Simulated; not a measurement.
# HgPd: from a guess to a relaxed structure

The task: take a trial cell of HgPd to zero force and stress.

Computed with an electronic-structure code (DFT PBE, scalar-relativistic, plane waves, PAW, unless a step's input says otherwise).

## 1. The starting structure

The structure is tetragonal, space group P4/mmm (No. 123). The conventional cell has a = 3.975 Å, b = 3.975 Å, c = 14.000 Å, α = 90.00°, β = 90.00°, γ = 90.00°. Hg (site symmetry 4/mmm) is surrounded by 4 Pd at 2.81 Å. Around Pd (site symmetry 4/mmm) lie 4 Hg at 2.81 Å.

Structure file:

```
CELL_PARAMETERS angstrom
3.97470 0.00000 0.00000
0.00000 3.97470 0.00000
0.00000 0.00000 14.00000
ATOMIC_POSITIONS crystal
Hg 0.00000 0.00000 0.50000
Pd 0.50000 0.50000 0.50000
```

Recipe of the guess: random sheet by layer group and Wyckoff sites. The dimensions are guesses.

Only a and b are periodic; c spans vacuum, so the box's volume, pressure and space group aren't properties of the sheet.

## 2. The guess as it stands, on a coarse mesh

Contents of input.yaml:

```yaml
crystal:
  lattice:
    - [3.974697, 0.0, 0.0]
    - [0.0, 3.974697, 0.0]
    - [0.0, 0.0, 14.0]
  atoms:
    - { symbol: Hg, position: [0.0, 0.0, 0.5] }
    - { symbol: Pd, position: [0.5, 0.5, 0.5] }
  periodic: [true, true, false]
basis:
  ecutwfc: 420
kpoints:
  mp_grid: { grid: [4, 4, 1] }
hamiltonian:
  xc: pbe
scf:
  occupations: { method: gaussian, width: 0.1 }
  lower_state_search: "off"
output:
  forces: true
  stress: true
  eigenvalues: true
```

Command:

```sh
dft run input.yaml --threads 1 --pin off --max-ram 2048MiB --backend cpu --events-out ev --progress --plain --runs-dir out
```

Output, shortened:

```text
Warning: crystal.periodic: the lattice vector that does not repeat stood 0.000° off the slab's normal, 14.000 Å along it as the deck builds it. The run solves the slab on a vector along the normal, 23.800 Å long, with every atom where it was (on the deck's vector they left 14.00 Å outside [...]
Warning: RAYON_NUM_THREADS=1 ignored (pool sized by the plan → 1); use --threads N
[...]
Pseudopotentials: kind: paw
Pseudopotential: Hg, paw, valence charge 20, recommended cutoff 420 eV (normal), Hg.paw
Pseudopotential: Pd, paw, valence charge 18, recommended cutoff 420 eV (normal), Pd.paw
Functional definition: PBE
[...]
Crystal: 2 atoms, lattice volume = 375.998 Å³
Basis set: ecut = 420 eV, 7383 PW (Γ), exchange–correlation on 54×54×320 points (8 copies of the dense FFT grid, shifted against one another)
[...]
SCF iter   1: F=—  HF=-20785.286226 eV  |F-HF|=—  |Δ(HF+E_count)|=         —  Δρ=3.94e-3  dr2=3.20e-2  ethr=1.77e-3  ⟨swp⟩=12.0  Hψ=961  notcnv=0
[...]
SCF iter   7: F=-20785.287693 eV  HF=-20785.287693 eV  |F-HF|=2.66e-9  |Δ(HF+E_count)|=   9.61e-8  Δρ=2.98e-6  dr2=3.47e-8  ethr=2.63e-10  ⟨swp⟩=8.3  Hψ=618  notcnv=0
[...]
SCF converged after 7 iterations
Free energy (F): -20785.287693 eV
[...]
E sigma→0 (E₀):  -20785.284166 eV
Entropy (-TS):   -0.007053 eV (-3.527 meV/atom)
Fermi energy:    -4.738793 eV
[...]
--- Forces (eV/Å), atoms counted from 1 ---
  atom   1  Hg     0.00000000     0.00000000     0.00000000
  atom   2  Pd     0.00000000     0.00000000     0.00000000
[...]
--- 2D stress c σ (N/m, compression-positive) ---
       -2.473288       0.000000       0.000000
        0.000000      -2.473288       0.000000
        0.000000       0.000000       0.000000
  P = ½ c Tr σ = -2.4733 N/m
--- Band table (eV; the first three rows and the last of 6) ---
[... band rows left out ...]
[...]
  ° read free of the cell's end (the report's vacuum.weakly_bound_levels)
```

Run time: 4.3 s. Hardware: 1 thread of Arm Neoverse V1, shared host; peak memory 0.46 GiB.

The probe gives largest force 0.00 eV/Å, gap on this mesh none (metal). A cheap, loose relaxation comes first.

[end of part 1 of 3]
